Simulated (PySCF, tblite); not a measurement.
# C6H14BFN2: geometry, infrared bands and NMR shifts

What infrared bands and NMR shifts should C6H14BFN2 (`C/N=C/[C@@H]([BH2-][NH2+]C)/C=C\F`) show?

Programs: tblite 0.8.0 and PySCF 2.14.0, with density-fitted response routines of our own. Each step states its level of theory. These are calculated values for one molecule in the gas phase, unless marked as measured. Atoms are numbered from 0 throughout.

## 1. The starting structure

24 atoms, charge 0, multiplicity 1; geometry from: force field or distance geometry start.

Bonds of the start (Å): C0–N1 1.43, N1–C2 1.29, C2–C3 1.50, C3–B4 1.62, B4–N5 1.54, N5–C6 1.47, C3–C7 1.50, C7–C8 1.33, C8–F9 1.37, C0–H10 1.12, C0–H11 1.12, C0–H12 1.10, C2–H13 1.09, C3–H14 1.12, B4–H15 1.20, B4–H16 1.20, N5–H17 1.05, N5–H18 1.05, C6–H19 1.12, C6–H20 1.10, C6–H21 1.11, C7–H22 1.08, C8–H23 1.08.

## 2. Geometry optimisation with GFN2-xTB

What the job is given:

```
{"job": {"kind": "relax", "xc": "GFN2-xTB", "basis": "xTB"}, "charge": 0, "multiplicity": 1}
C     -2.929400    -1.448500    -0.828800
N     -1.994800    -0.672900    -0.069000
C     -1.094000     0.063000    -0.618400
C     -0.125000     0.849600     0.207400
B      1.374700     0.279400    -0.019500
N      1.525100    -1.149300     0.543500
C      2.900800    -1.636500     0.378500
C     -0.204700     2.314000    -0.127200
C     -1.241500     3.062900     0.252900
F     -2.274600     2.542300     0.982500
H     -3.602800    -2.007500    -0.137600
H     -3.564400    -0.772500    -1.450400
H     -2.408500    -2.169000    -1.468700
H     -1.038900     0.128000    -1.709700
H     -0.360100     0.724200     1.299200
H      2.150100     1.012200     0.525000
H      1.618800     0.280700    -1.194000
H      0.879100    -1.805000     0.047700
H      1.293400    -1.141200     1.571300
H      2.984500    -2.665900     0.803600
H      3.176200    -1.675000    -0.689800
H      3.620000    -0.989400     0.930900
H      0.586000     2.786600    -0.699400
H     -1.281700     4.109600    -0.019500
```

On the command line:

```
$ OMP_NUM_THREADS=1 python probes_run.py task.json out
```

One launch serves the whole session: the jobs run in the order shown.

Log:

```text
step      E/eV     max force
  0    -863.36035    1.967
  1    -863.54191    1.838
  2    -863.63219    0.924
  3    -863.67630    0.499
  4    -863.70533    0.349
  5    -863.71694    0.280
  6    -863.72530    0.348
  7    -863.73140    0.257
  8    -863.73744    0.178
  9    -863.74168    0.151
 10    -863.74489    0.147
 11    -863.74944    0.238
 12    -863.75426    0.227
 13    -863.75866    0.147
 14    -863.76294    0.148
 15    -863.76905    0.250
 16    -863.77805    0.388
 17    -863.78838    0.357
 18    -863.79749    0.238
 19    -863.80449    0.186
 20    -863.81133    0.297
 21    -863.82026    0.369
 22    -863.82997    0.280
 23    -863.83808    0.368
 24    -863.83706    0.572
 25    -863.85165    0.419
 26    -863.85985    0.236
 27    -863.87283    0.240
 28    -863.88456    0.323
 29    -863.89241    0.196
 30    -863.89899    0.397
 31    -863.90561    0.434
 32    -863.91211    0.204
 33    -863.92629    0.448
 34    -863.93583    0.340
 35    -863.94516    0.274
 36    -863.95786    0.176
 37    -863.96910    0.232
 38    -863.97685    0.526
 39    -863.98462    0.164
 40    -863.99241    0.181
 41    -864.00092    0.165
 42    -864.00543    0.166
 43    -864.01275    0.164
 44    -864.02115    0.180
 45    -864.03060    0.198
 46    -864.03758    0.187
 47    -864.04269    0.130
 48    -864.04753    0.120
 49    -864.05300    0.135
 50    -864.05805    0.154
 51    -864.06241    0.184
 52    -864.06718    0.175
 53    -864.07405    0.213
 54    -864.08156    0.225
 55    -864.08778    0.198
 56    -864.09305    0.165
 57    -864.09799    0.140
 58    -864.10420    0.259
 59    -864.11188    0.318
 60    -864.11989    0.258
 61    -864.12636    0.145
 62    -864.13112    0.153
 63    -864.13526    0.185
 64    -864.13942    0.166
 65    -864.14304    0.108
 66    -864.14590    0.122
 67    -864.14858    0.139
 68    -864.15171    0.134
 69    -864.15525    0.122
 70    -864.15852    0.121
 71    -864.16102    0.124
 72    -864.16359    0.129
 73    -864.16686    0.120
 74    -864.17053    0.166
 75    -864.17449    0.151
 76    -864.17909    0.145
 77    -864.18308    0.151
 78    -864.18789    0.166
 79    -864.19340    0.196
 80    -864.19829    0.167
 81    -864.20141    0.139
 82    -864.20373    0.161
 83    -864.20620    0.120
 84    -864.20961    0.138
 85    -864.21132    0.128
 86    -864.21353    0.102
 87    -864.21539    0.103
 88    -864.21796    0.095
 89    -864.22073    0.137
 90    -864.22308    0.156
 91    -864.22458    0.142
 92    -864.22642    0.110
 93    -864.22806    0.091
 94    -864.22890    0.078
 95    -864.22974    0.054
 96    -864.23041    0.087
 97    -864.23108    0.106
 98    -864.23208    0.099
 99    -864.23302    0.084
100    -864.23399    0.078
101    -864.23526    0.101
102    -864.23724    0.109
103    -864.23967    0.149
104    -864.24175    0.162
105    -864.24364    0.112
106    -864.24504    0.063
107    -864.24599    0.070
108    -864.24694    0.090
109    -864.24763    0.055
110    -864.24821    0.074
111    -864.24880    0.059
112    -864.24948    0.059
113    -864.25025    0.071
114    -864.25122    0.099
115    -864.25232    0.119
116    -864.25369    0.108
117    -864.25535    0.103
118    -864.25732    0.091
119    -864.25916    0.105
120    -864.26045    0.104
121    -864.26154    0.059
122    -864.26226    0.048
123    -864.26283    0.049
124    -864.26337    0.048
125    -864.26397    0.052
126    -864.26453    0.046
127    -864.26501    0.037
128    -864.26538    0.039
129    -864.26566    0.028
130    -864.26586    0.025
131    -864.26601    0.033
132    -864.26617    0.025
133    -864.26635    0.032
134    -864.26655    0.027
135    -864.26671    0.026
136    -864.26685    0.035
137    -864.26700    0.029
138    -864.26716    0.028
139    -864.26732    0.029
140    -864.26748    0.029
141    -864.26766    0.032
142    -864.26792    0.042
143    -864.26823    0.037
144    -864.26850    0.037
145    -864.26869    0.031
146    -864.26888    0.029
147    -864.26910    0.033
148    -864.26934    0.032
149    -864.26953    0.024
150    -864.26966    0.022
151    -864.26976    0.021
152    -864.26988    0.022
153    -864.26999    0.024
154    -864.27008    0.019
155    -864.27016    0.016
156    -864.27025    0.020
157    -864.27032    0.012
158    -864.27037    0.011
159    -864.27039    0.011
160    -864.27042    0.010
161    -864.27044    0.009
```

Along the way: (not every step is listed)

```csv
step,energy from step 0 (eV),largest force (eV/Å)
0,0.0000,1.9671
1,-0.1816,1.8379
2,-0.2718,0.9241
3,-0.3159,0.4994
4,-0.3450,0.3485
5,-0.3566,0.2797
6,-0.3649,0.3480
7,-0.3710,0.2567
8,-0.3771,0.1785
22,-0.4696,0.2801
36,-0.5975,0.1763
50,-0.6977,0.1545
64,-0.7791,0.1656
78,-0.8275,0.1658
92,-0.8661,0.1100
106,-0.8847,0.0634
120,-0.9001,0.1044
134,-0.9062,0.0269
148,-0.9090,0.0316
156,-0.9099,0.0198
157,-0.9100,0.0124
158,-0.9100,0.0112
159,-0.9100,0.0114
160,-0.9101,0.0099
161,-0.9101,0.0090
```

Distances of close pairs at the start and the end, largest changes first:

```
  bond  before (Å)  after (Å)  change (Å)
 C3–B4       1.620      1.693      +0.073
 B4–N5       1.543      1.608      +0.065
N5–H18       1.054      1.016      -0.038
C3–H14       1.124      1.091      -0.032
 C2–C3       1.497      1.466      -0.030
C6–H19       1.117      1.091      -0.026
C6–H21       1.114      1.089      -0.025
 C3–C7       1.504      1.480      -0.024
```

The next job starts from the end point, and lists it.

## 3. Harmonic vibrations with GFN2-xTB

What the job is given:

```
{"job": {"kind": "ir", "xc": "GFN2-xTB", "basis": "xTB"}, "charge": 0, "multiplicity": 1}
C     -2.020023    -2.074805    -1.057030
N     -1.291378    -1.141822    -0.247935
C     -1.207805     0.080685    -0.589879
C     -0.408732     1.037630     0.182071
B      1.201564     0.546365     0.000118
N      1.193611    -0.900482     0.701071
C      2.250088    -1.822463     0.297549
C     -0.591679     2.439020    -0.256757
C     -0.656786     3.487570     0.544867
F     -0.608655     3.368182     1.893854
H     -2.842175    -2.486991    -0.468289
H     -2.427897    -1.625266    -1.971658
H     -1.357345    -2.898954    -1.329783
H     -1.682081     0.443079    -1.512487
H     -0.625117     0.948461     1.248167
H      1.932558     1.267328     0.593473
H      1.486904     0.404970    -1.145071
H      0.242206    -1.272350     0.445321
H      1.212614    -0.767961     1.707979
H      2.146930    -2.790763     0.790159
H      2.201146    -1.963847    -0.779640
H      3.224436    -1.400292     0.539606
H     -0.630447     2.623081    -1.319930
H     -0.753672     4.519389     0.244554
```

Log:

```text
mode    cm-1     km/mol
  1      40.1      0.97
  2      72.9      5.97
  3      97.2      2.17
  4     118.2      2.24
  5     136.2      2.02
  6     165.2      9.40
  7     181.5      6.13
  8     217.1     11.67
  9     227.4     23.51
 10     248.3     26.38
 11     302.9      7.07
 12     336.0     21.39
 13     377.3      6.67
 14     426.1      5.48
 15     484.2      2.43
 16     509.0      6.28
 17     672.5      2.81
 18     716.6     21.33
 19     750.8     12.27
 20     755.0     43.90
 21     816.1      6.57
 22     833.9     28.99
 23     868.2      0.62
 24     931.6     32.66
 25     952.7     22.61
 26     994.6     91.95
 27    1037.4     38.14
 28    1044.7     23.67
 29    1068.1     17.58
 30    1077.2     95.28
 31    1091.0      0.33
 32    1114.6      8.36
 33    1120.9     63.87
 34    1124.0     31.85
 35    1153.4     31.33
 36    1175.5     34.20
 37    1206.2     26.18
 38    1240.5     59.82
 39    1262.2      6.11
 40    1267.0     11.82
 41    1318.4    264.31
 42    1328.2     23.01
 43    1369.8     52.10
 44    1403.4     22.25
 45    1412.9      1.60
 46    1471.2      2.16
 47    1474.1      3.96
 48    1484.0      6.42
 49    1488.4     24.61
 50    1499.5     42.74
 51    1683.6    211.92
 52    1717.0     39.07
 53    2483.5    183.19
 54    2506.2    214.08
 55    2711.3    809.50
 56    2845.1     67.95
 57    2898.3     74.72
 58    2964.4     35.33
 59    2966.2     40.60
 60    2984.8     53.57
 61    2995.3     43.08
 62    3030.9     10.35
 63    3051.2     11.30
 64    3079.2      5.34
 65    3093.4     60.01
 66    3386.4      2.73
```

Which atoms move in the most intense modes:

```csv
cm⁻¹,km/mol,atoms
995,92.0,"C8 32 %, F9 31 %, H22 12 %"
1077,95.3,"C3 25 %, H16 21 %, H14 20 %"
1318,264.3,H17 64 %
1684,211.9,"C2 52 %, N1 42 %"
2484,183.2,H16 92 %
2506,214.1,H15 92 %
2711,809.5,H17 91 %
2898,74.7,H11 92 %
```

## 4. NMR shieldings: PBE0/pcSseg-1

Same as in step 3 but for these lines:

```diff
@@ -1,2 +1,2 @@
-{"job": {"kind": "ir", "xc": "GFN2-xTB", "basis": "xTB"}, "charge": 0, "multiplicity": 1}
+{"job": {"kind": "nmr", "xc": "PBE0", "basis": "pcSseg-1"}, "charge": 0, "multiplicity": 1}
 C     -2.020023    -2.074805    -1.057030
```

With the program's defaults for keys left out, this is: GIAO PBE0/pcSseg-1 NMR shielding, non-relativistic, gas phase.

Log:

```text
coarse grid: 19496 points
cycle   1  E = -470.4925698404  dE =  1.197e+00  |g| = 5.867e-01  |ddm| = 4.201e+00
cycle   2  E = -470.4631528280  dE =  2.942e-02  |g| = 7.256e-01  |ddm| = 1.229e+00
cycle   3  E = -470.5733769096  dE = -1.102e-01  |g| = 1.057e-01  |ddm| = 6.763e-01
cycle   4  E = -470.5757376392  dE = -2.361e-03  |g| = 4.005e-02  |ddm| = 1.167e-01
cycle   5  E = -470.5760881845  dE = -3.505e-04  |g| = 1.193e-02  |ddm| = 4.090e-02
cycle   6  E = -470.5761137638  dE = -2.558e-05  |g| = 4.405e-03  |ddm| = 1.421e-02
cycle   7  E = -470.5761176262  dE = -3.862e-06  |g| = 8.011e-04  |ddm| = 4.109e-03
final grid: 187256 points
cycle   8  E = -470.6357348821  dE = -8.772e-05  |g| = 1.052e-02  |ddm| = 4.971e-02
cycle   9  E = -470.6357271274  dE =  7.755e-06  |g| = 1.236e-02  |ddm| = 2.140e-02
cycle  10  E = -470.6357623876  dE = -3.526e-05  |g| = 1.977e-03  |ddm| = 1.180e-02
cycle  11  E = -470.6357631337  dE = -7.461e-07  |g| = 3.661e-04  |ddm| = 1.973e-03
cycle  12  E = -470.6357631547  dE = -2.097e-08  |g| = 2.197e-04  |ddm| = 4.759e-04
cycle  13  E = -470.6357631654  dE = -1.074e-08  |g| = 5.160e-05  |ddm| = 2.039e-04
cycle  14  E = -470.6357631659  dE = -4.821e-10  |g| = 2.114e-05  |ddm| = 5.247e-05
converged SCF energy = -470.6357631659

GIAO shielding tensors (ppm)
atom      isotropic    diamagn.    paramagn.     s11        s22        s33       span
  0 C      137.692     244.860    -107.168    109.619    121.699    181.759     72.140
  1 N      -31.913     333.180    -365.093   -284.650    -53.964    242.874    527.523
  2 C       -0.452     256.506    -256.958    -91.140     -3.320     93.103    184.243
  3 C      147.862     252.508    -104.646    129.545    146.344    167.696     38.151
  4 B      118.945     190.057     -71.113    106.035    111.692    139.107     33.072
  5 N      221.307     323.947    -102.640    203.881    222.160    237.879     33.998
  6 C      154.594     241.944     -87.350    131.923    143.645    188.213     56.290
  7 C       64.983     256.623    -191.639    -45.270     93.848    146.371    191.641
  8 C       33.798     242.937    -209.139    -53.554     75.898     79.049    132.603
  9 F      306.394     478.598    -172.204    212.256    290.967    415.958    203.702
 10 H       27.898      28.059      -0.161     24.403     26.120     33.172      8.769
 11 H       28.719      28.931      -0.212     26.359     26.950     32.848      6.490
 12 H       28.114      29.697      -1.582     24.134     27.413     32.796      8.662
 13 H       23.556      34.077     -10.521     21.437     23.725     25.506      4.069
 14 H       28.937      35.592      -6.655     24.183     28.326     34.303     10.120
 15 H       29.730      33.063      -3.333     26.203     30.768     32.220      6.017
 16 H       30.403      33.446      -3.043     26.863     31.662     32.684      5.821
 17 H       21.652      33.274     -11.622      8.746     16.699     39.511     30.765
 18 H       29.863      34.305      -4.442     22.588     27.923     39.078     16.490
 19 H       29.246      27.347       1.899     24.384     26.584     36.772     12.388
 20 H       29.525      29.250       0.276     25.412     28.095     35.070      9.658
 21 H       29.159      27.197       1.963     24.661     27.212     35.604     10.943
 22 H       26.525      31.839      -5.314     24.836     25.535     29.203      4.366
 23 H       25.024      26.914      -1.890     21.962     25.559     27.552      5.590
```

Run time: 66 s. Hardware: 1 thread of Arm Neoverse V1, shared host; peak memory 1 GiB.

The references, computed at this level on geometries of the same kind, shield at (ppm): ¹H TMS 31.72, ¹³C TMS 186.9, ¹⁹F CFCl3 170.9, ¹⁵N NH3 267.7, ¹¹B BF3·OEt2 100.1. Their shielding less the atom's gives the shift. The references are single molecules in the gas phase, so shifts against H2O, NH3, PH3, H3PO4 or CFCl3 are not on the usual liquid scales and can be off by tens of ppm. Atoms listed in one row are averaged.

```csv
atoms,environment,σ (ppm),δ (ppm),δ scaled to CDCl3
C2,C=N carbon,-0.5,187.4,181.0
C8,alkene CH,33.8,153.1,147.5
C7,alkene CH,65.0,121.9,117.1
C0,methyl carbon bonded to N,137.7,49.2,46.1
C3,allylic sp3 CH bonded to B,147.9,39.1,36.2
C6,methyl carbon bonded to N,154.6,32.3,29.6
H17,hydrogen on a donor nitrogen of a Lewis adduct,21.65,10.06,–
H13,hydrogen on a C=N carbon,23.56,8.16,7.80
H23,hydrogen on an alkene CH,25.02,6.69,6.42
H22,hydrogen on an alkene CH,26.52,5.19,5.00
"H10, H11, H12",hydrogen on a methyl carbon bonded to N,28.24,3.47,3.38
H14,hydrogen on an allylic sp3 CH bonded to B,28.94,2.78,2.73
"H19, H20, H21",hydrogen on a methyl carbon bonded to N,29.31,2.41,2.37
H15,"hydrogen on a boron bonded to C, N",29.73,1.99,–
H18,hydrogen on a donor nitrogen of a Lewis adduct,29.86,1.85,–
H16,"hydrogen on a boron bonded to C, N",30.40,1.31,–
N1,imine nitrogen,-31.9,299.6,–
N5,donor nitrogen of a Lewis adduct,221.3,46.4,–
B4,"boron bonded to C, N, 2 H",118.9,-18.9,–
F9,vinylic fluorine,306.4,-135.4,–
```

The scaled column applies a straight-line fit of computed shieldings to shifts measured in CDCl3, and one for carbons that bear F (root-mean-square error 0.16 ppm for H, 1.9 ppm for C).

Charges from the same density, by scheme (e):

```
atoms  Mulliken    IAO  Hirshfeld  ESP fit
   C0     -0.08  -0.30      -0.07    -0.09
   N1     -0.56  -0.31      -0.13    -0.43
   C2      0.20   0.08       0.07     0.21
   C3     -0.41  -0.26      -0.10     0.13
   B4      0.12  -0.20      -0.03     0.19
   N5     -0.44  -0.30      -0.06     0.13
   C6     -0.11  -0.31      -0.04    -0.13
   C7     -0.23  -0.18      -0.07    -0.53
   C8      0.26   0.11       0.02     0.08
   F9     -0.30  -0.29      -0.10    -0.16
```

Mayer bond orders: C0–N1 0.99, N1–C2 1.75, C2–C3 1.04, C3–B4 0.74, B4–N5 0.65, N5–C6 0.96, C3–C7 1.03, C7–C8 1.89, C8–F9 0.94.

## 5. Results

| quantity | value |
| --- | --- |
| strongest single infrared mode (GFN2-xTB) | 2711 cm⁻¹, 810 km/mol |
| zero-point energy (GFN2-xTB) | 124.2 kcal/mol |
| ¹³C shifts against TMS (PBE0/pcSseg-1) | 187.4, 153.1, 121.9, 49.2, 39.1, 32.3 ppm |
| ¹H shifts against TMS (PBE0/pcSseg-1, means over atoms taken as alike) | 10.06, 8.16, 6.69, 5.19, 3.47, 2.78, 2.41, 1.99, 1.85, 1.31 ppm |
| ¹⁵N shifts against NH3 (PBE0/pcSseg-1) | 299.6, 46.4 ppm |
| ¹¹B shifts against BF3·OEt2 (PBE0/pcSseg-1) | -18.9 ppm |
| ¹⁹F shifts against CFCl3 (PBE0/pcSseg-1) | -135.4 ppm |

What this shows: The optimisation took 161 steps and gained 0.910 eV; among the close pairs (by a distance rule), C3–B4 changed most, from 1.620 to 1.693 Å. All 66 modes are real, so the xTB geometry is a minimum. The strongest single mode, at 2711 cm⁻¹, moves mainly H17. GFN2-xTB is a fitted tight-binding method: band positions and strengths are rough. Its intensities can rank the bands wrongly. At PBE0/pcSseg-1: The widest tensor belongs to N1: span 528 ppm, with a paramagnetic part of -365 ppm.
